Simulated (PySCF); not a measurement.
# C2H10BN: the cost of one run

Computed with PySCF 2.14.0, with density-fitted response routines of our own, on a single molecule in the gas phase. Atoms count from 0, in the outputs and in this text.

## 1. Starting geometry

14 atoms, charge 0, multiplicity 1; geometry from: GFN2-xTB. The atoms were then displaced at random by about 0.01 Å, so the start is not that level's minimum.

Bonds of the start (Å): B0–N1 1.62, N1–C2 1.44, N1–C3 1.42, B0–H4 1.18, B0–H5 1.19, B0–H6 1.21, N1–H7 1.02, C2–H8 1.11, C2–H9 1.07, C2–H10 1.11, C3–H11 1.10, C3–H12 1.14, C3–H13 1.08.

## 2. Geometry optimisation at PBE0-D3(BJ)/def2-SVP

What the job is given:

```
{"job": {"xc": "PBE0", "basis": "def2-SVP", "d3": "d3bj", "grid": 1, "shake": 0.01, "kind": "geom"}, "charge": 0, "multiplicity": 1}
B      0.008370     1.389390    -0.705000
N      0.019330     0.065670     0.234540
C      1.180520    -0.748270    -0.042800
C     -1.168060    -0.704300     0.111810
H      1.001290     1.990560    -0.492190
H     -0.091870     1.038110    -1.837650
H     -0.964180     2.025850    -0.358960
H      0.105260     0.446420     1.175810
H      2.094800    -0.138220     0.115390
H      1.159220    -1.079020    -1.060630
H      1.239400    -1.623170     0.631110
H     -1.189220    -1.580040     0.779930
H     -2.082210    -0.065940     0.346540
H     -1.319810    -1.032120    -0.910640
```

The run is started by

```
$ OMP_NUM_THREADS=1 python probes_run.py task.json out
```

The driver reads the jobs from task.json and runs them one after another.

Q: Estimate the wall time and peak memory of this first job on 1 thread of Arm Neoverse V2, shared host.

About 25 s, with a peak of 0.45 GiB.
